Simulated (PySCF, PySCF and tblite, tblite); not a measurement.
**C₂H₆GeO₂: a path driven as rotation about a bond, and NMR exchange**

Aim: the barrier and rate of rotation about a bond in C₂H₆GeO₂ (`CC(=O)[O][GeH3]`), and what it does to NMR lines.

Programs: PySCF 2.14.0 with density-fitted response routines of our own, and tblite 0.8.0. All values are computed, except where a source is named. Atoms count from 0 throughout.

## Step 1: The starting structure

11 atoms, charge 0, multiplicity 1; geometry from: force field or distance geometry start.

Bonds of the start (Å): C0–C1 1.48, C0–H5 1.12, C0–H6 1.11, C0–H7 1.10, C1–O2 1.25, C1–O3 1.40, Ge4–H10 1.55, Ge4–H8 1.55, Ge4–H9 1.55, O3–Ge4 1.81.

## Step 2: GFN2-xTB relaxation, start minimum

Job settings and geometry (Å):

```
{"job": {"xc": "GFN2-xTB", "basis": "xTB", "kind": "relax"}, "charge": 0, "multiplicity": 1}
C     -2.065300    -0.017800     0.072900
C     -0.644400    -0.017900    -0.342600
O     -0.329300    -0.011300    -1.553900
O      0.352500     0.008800     0.639500
Ge     2.122500     0.014700     0.248700
H     -2.464200     1.024900     0.048600
H     -2.178200    -0.417100     1.098300
H     -2.664400    -0.637900    -0.617000
H      2.958600     0.038500     1.551100
H      2.472400    -1.256200    -0.567500
H      2.445100     1.274000    -0.604000
```

Launch:

```sh
> OMP_NUM_THREADS=1 python ens_run.py task.json out
```

This one command runs the whole study; its stages follow in the order run.

The program printed:

```text
step      E/eV     max force
  0    -473.94505    3.707
  1    -474.08197    4.060
  2    -474.19664    0.746
  3    -474.22699    0.704
  4    -474.27765    0.566
  5    -474.29867    0.594
  6    -474.35928    0.591
  7    -474.37829    0.492
  8    -474.40128    0.419
  9    -474.41451    0.486
 10    -474.42792    0.372
 11    -474.43298    0.223
 12    -474.43605    0.135
 13    -474.43816    0.143
 14    -474.44082    0.199
 15    -474.44360    0.201
 16    -474.44556    0.121
 17    -474.44654    0.080
 18    -474.44720    0.091
 19    -474.44790    0.105
 20    -474.44877    0.101
 21    -474.44974    0.083
 22    -474.45064    0.080
 23    -474.45142    0.079
 24    -474.45215    0.070
 25    -474.45285    0.088
 26    -474.45352    0.078
 27    -474.45407    0.062
 28    -474.45438    0.042
 29    -474.45452    0.036
 30    -474.45459    0.027
 31    -474.45466    0.024
 32    -474.45474    0.032
 33    -474.45483    0.032
 34    -474.45489    0.023
 35    -474.45494    0.018
 36    -474.45498    0.018
 37    -474.45501    0.015
 38    -474.45502    0.012
 39    -474.45503    0.007
 40    -474.45504    0.006
 41    -474.45504    0.006
 42    -474.45504    0.005
 43    -474.45505    0.006
 44    -474.45505    0.007
 45    -474.45506    0.014
 46    -474.45507    0.019
 47    -474.45510    0.022
 48    -474.45513    0.020
 49    -474.45516    0.017
 50    -474.45520    0.023
 51    -474.45525    0.030
 52    -474.45532    0.036
 53    -474.45541    0.040
 54    -474.45551    0.029
 55    -474.45559    0.026
 56    -474.45565    0.022
 57    -474.45570    0.028
 58    -474.45575    0.026
 59    -474.45577    0.015
 60    -474.45578    0.011
 61    -474.45579    0.009
 62    -474.45580    0.009
 63    -474.45583    0.012
 64    -474.45588    0.021
 65    -474.45597    0.024
 66    -474.45613    0.028
 67    -474.45625    0.059
 68    -474.45636    0.043
 69    -474.45655    0.035
 70    -474.45675    0.048
 71    -474.45713    0.067
 72    -474.45730    0.050
 73    -474.45522    0.236
 74    -474.45753    0.031
 75    -474.45759    0.019
 76    -474.45767    0.031
 77    -474.45770    0.019
 78    -474.45776    0.021
 79    -474.45781    0.025
 80    -474.45791    0.033
 81    -474.45803    0.035
 82    -474.45654    0.190
 83    -474.45811    0.020
 84    -474.45815    0.017
 85    -474.45820    0.017
 86    -474.45822    0.017
 87    -474.45832    0.017
 88    -474.45835    0.014
 89    -474.45838    0.018
 90    -474.45840    0.013
 91    -474.45842    0.007
 92    -474.45843    0.007
 93    -474.45843    0.005
 94    -474.45844    0.006
 95    -474.45844    0.007
 96    -474.45845    0.005
 97    -474.45845    0.004
 98    -474.45845    0.002
```

Gain 0.513 eV; displacement 0.34 Å root mean square.

## Step 3: Relaxed scan, rotation

Job settings and geometry (Å):

```
{"job": {"xc": "GFN2-xTB", "basis": "xTB", "coordinate": [["t", [0, 1, 3, 4], 0.5], ["t", [2, 1, 3, 4], 0.5]], "kind": "drive"}, "charge": 0, "multiplicity": 1}
C     -1.972339    -0.013244     0.069958
C     -0.515674    -0.054423    -0.284768
O     -0.086323    -0.236502    -1.402271
O      0.304066     0.126485     0.725872
Ge     2.039668     0.049785     0.138197
H     -2.208254     0.958845     0.497566
H     -2.179959    -0.770784     0.822391
H     -2.576144    -0.188082    -0.815191
H      2.705419     0.283337     1.457164
H      2.264258    -1.318956    -0.405449
H      2.230705     1.166211    -0.829432
```

The program printed:

```text
point  coordinate     E/eV
  0    -75.600     -474.42593
  1    -61.000     -474.33582
  2    -46.100     -474.21238
  3    -30.700     -474.11289
  4    -15.500     -474.04695
  5     -0.200     -474.00776
  6     14.900     -473.98997
  7     30.000     -473.98544
  8     45.000     -473.99124
  9     60.100     -473.99813
 10     75.100     -474.02936
 11     90.100     -474.04386
```

The highest point is number 7, 10.2 kcal/mol above the first.

## Step 4: Nudged elastic band, leg 1

Changed since step 3:

```diff
@@ -1,2 +1,2 @@
-{"job": {"xc": "GFN2-xTB", "basis": "xTB", "coordinate": [["t", [0, 1, 3, 4], 0.5], ["t", [2, 1, 3, 4], 0.5]], "kind": "drive"}, "charge": 0, "multiplicity": 1}
+{"job": {"xc": "GFN2-xTB", "basis": "xTB", "kind": "neb"}, "charge": 0, "multiplicity": 1}
 C     -1.972339    -0.013244     0.069958
```

The program printed:

```text
image   E - E0 / eV
  0       0.0000
  1       0.1088
  2       0.3027
  3       0.4443
  4       0.4629
  5       0.4162
  6       0.3958
```

The highest point is number 4, 10.7 kcal/mol above the first.

## Step 5: Saddle search, leg 1

Job settings and geometry (Å):

```
{"job": {"xc": "GFN2-xTB", "basis": "xTB", "kind": "saddle"}, "charge": 0, "multiplicity": 1}
C     -1.609142     0.240649    -0.034016
C     -0.726449    -0.925691    -0.399586
O     -1.117544    -1.903682    -0.967600
O      0.546435    -0.845214     0.002550
Ge     1.859319     0.288934     0.252727
H     -1.066771     1.179916    -0.121565
H     -1.926612     0.113565     1.000193
H     -2.487134     0.245159    -0.673770
H      2.324923    -0.037072     1.633860
H      2.842974    -0.060022    -0.817336
H      1.360002     1.703459     0.124543
```

The program printed:

```text
step      E/eV     max force
  0    -473.99551   0.0290
  1    -473.99589   0.0536
  2    -473.99535   0.1298
  3    -473.99625   0.0309
  4    -473.99660   0.0400
  5    -473.99637   0.0672
  6    -473.99556   0.0838
  7    -473.99470   0.1703
  8    -473.99547   0.0507
  9    -473.99539   0.0675
 10    -473.99546   0.0904
 11    -473.99578   0.0658
 12    -473.99633   0.1091
 13    -473.99684   0.0669
 14    -473.99721   0.0666
 15    -473.99713   0.0885
 16    -473.99755   0.0050
 17    -473.99758   0.0073
 18    -473.99759   0.0030
lowest wavenumbers (cm-1): -73.5 82.0 93.2 109.1 370.5 443.4
```

Point group C1; 1 imaginary mode, 74i cm⁻¹, carried by O3, O2, C0. Steps downhill from it reached both ends.

## Step 6: Shieldings, start: PBE0/pcSseg-1

Job settings and geometry (Å):

```
{"job": {"kind": "nmr", "xc": "PBE0", "basis": "pcSseg-1", "pop": false}, "charge": 0, "multiplicity": 1}
C     -1.972339    -0.013244     0.069958
C     -0.515674    -0.054423    -0.284768
O     -0.086323    -0.236502    -1.402271
O      0.304066     0.126485     0.725872
Ge     2.039668     0.049785     0.138197
H     -2.208254     0.958845     0.497566
H     -2.179959    -0.770784     0.822391
H     -2.576144    -0.188082    -0.815191
H      2.705419     0.283337     1.457164
H      2.264258    -1.318956    -0.405449
H      2.230705     1.166211    -0.829432
```

The program printed:

```text
coarse grid: 42968 points
cycle   1  E = -2306.3456518053  dE =  6.800e-02  |g| = 1.259e+00  |ddm| = 3.027e+00
cycle   2  E = -2306.0284406373  dE =  3.172e-01  |g| = 1.800e+00  |ddm| = 1.715e+00
cycle   3  E = -2306.5246183093  dE = -4.962e-01  |g| = 3.316e-01  |ddm| = 1.231e+00
cycle   4  E = -2306.5413677932  dE = -1.675e-02  |g| = 1.252e-01  |ddm| = 2.456e-01
cycle   5  E = -2306.5436715851  dE = -2.304e-03  |g| = 4.326e-02  |ddm| = 8.677e-02
cycle   6  E = -2306.5439747864  dE = -3.032e-04  |g| = 4.877e-03  |ddm| = 2.677e-02
cycle   7  E = -2306.5439783960  dE = -3.610e-06  |g| = 9.648e-04  |ddm| = 4.168e-03
final grid: 90104 points
cycle   8  E = -2306.5439962184  dE =  6.412e-08  |g| = 1.265e-03  |ddm| = 1.638e-03
cycle   9  E = -2306.5439958238  dE =  3.945e-07  |g| = 1.991e-03  |ddm| = 1.795e-03
cycle  10  E = -2306.5439964724  dE = -6.485e-07  |g| = 3.667e-04  |ddm| = 1.176e-03
cycle  11  E = -2306.5439964969  dE = -2.451e-08  |g| = 3.822e-05  |ddm| = 2.364e-04
cycle  12  E = -2306.5439964971  dE = -2.392e-10  |g| = 1.183e-05  |ddm| = 2.720e-05
converged SCF energy = -2306.5439964971

GIAO shielding tensors (ppm)
atom      isotropic    diamagn.    paramagn.     s11        s22        s33       span
  0 C      164.694     248.287     -83.593    144.877    155.296    193.910     49.033
  1 C        4.808     252.585    -247.776    -84.492     18.072     80.845    165.337
  2 O     -119.754     404.098    -523.851   -340.251   -229.488    210.478    550.729
  3 O      119.500     405.148    -285.648    -38.694    166.561    230.634    269.328
  4 Ge    1439.509    2756.516   -1317.007   1326.646   1394.708   1597.171    270.525
  5 H       29.420      28.665       0.756     25.702     28.346     34.213      8.511
  6 H       29.429      28.710       0.720     25.656     28.421     34.211      8.556
  7 H       29.711      28.324       1.387     25.368     28.298     35.467     10.099
  8 H       27.204      29.100      -1.897     20.650     22.728     38.233     17.583
  9 H       26.714      29.216      -2.502     20.053     22.486     37.601     17.548
 10 H       26.708      29.217      -2.509     20.046     22.492     37.587     17.540
```

It took 9.3 s on 1 thread of AMD EPYC 7R43, shared host; peak memory 0.66 GiB.

Key values: HOMO -8.01 eV, LUMO 0.25 eV; dipole 1.28 D.

(Part 1 of 2 ends here.)
